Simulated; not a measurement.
Task: a rigid scan of one bond angle of Cl₂GeH₂S, SMILES [SH][GeH]([Cl])[Cl], with the DFT code, driven from Python. Give the script and its output. Use (for the species named): r2scan0, def2-SVP basis, multiplicity 1.

```xyz
6

S     0.1036    1.3035   -1.1910
Ge    0.2256   -0.3033    0.2738
Cl    2.1462   -1.2240    0.0836
Cl   -1.2340   -1.7657   -0.1116
H    -1.2537    1.6411   -0.8056
H     0.0543    0.2845    1.7045
```

`cl2geh2s.py`
```python
import warnings

import dft as az
from ase import Atoms


def main() -> None:
    warnings.simplefilter('ignore', az.DeckWarning)

    atoms = Atoms(['S', 'Ge', 'Cl', 'Cl', 'H', 'H'], positions=[
        (0.1036, 1.3035, -1.191),
        (0.2256, -0.3033, 0.2738),
        (2.1462, -1.224, 0.0836),
        (-1.234, -1.7657, -0.1116),
        (-1.2537, 1.6411, -0.8056),
        (0.0543, 0.2845, 1.7045),
    ])

    first = (
        az.Crystal.molecule_from_ase(atoms).calculation()
        .basis(gaussian='def2-SVP')
        .functional('r2scan0')
        .relax(force_tolerance=0.02, max_steps=80)
    )
    atoms.positions = first.run(threads=1, backend='cpu').report['positions_ang']

    rows = []
    for angle in [90, 100, 110, 120, 135, 150, 165, 179]:
        bent = atoms.copy()
        bent.set_angle(1, 0, 4, angle, indices=[4])
        model = az.Crystal.molecule_from_ase(bent).calculation()
        model = model.basis(gaussian='def2-SVP')
        model = model.functional('r2scan0')
        rows.append((angle, model.run(threads=1, backend='cpu').report['free_energy_ev']))
    floor = min(e for _, e in rows)
    for angle, e in rows:
        print(f'angle Ge1-S0-H4 = {angle:3d} deg   {1000 * (e - floor):9.1f} meV')


if __name__ == '__main__':
    main()
```

```console
$ python cl2geh2s.py
angle Ge1-S0-H4 =  90 deg         0.0 meV
angle Ge1-S0-H4 = 100 deg        20.3 meV
angle Ge1-S0-H4 = 110 deg       144.4 meV
angle Ge1-S0-H4 = 120 deg       359.2 meV
angle Ge1-S0-H4 = 135 deg       812.9 meV
angle Ge1-S0-H4 = 150 deg      1343.9 meV
angle Ge1-S0-H4 = 165 deg      1808.7 meV
angle Ge1-S0-H4 = 179 deg      2016.7 meV
```

The scan is rigid, and the energies are electronic, in a modest basis. The zero is the lowest point of the grid, which needn't be the minimum. It ran for 110 s on 1 thread of Arm Neoverse V1, with other jobs on the host, peak memory 0.32 GiB.
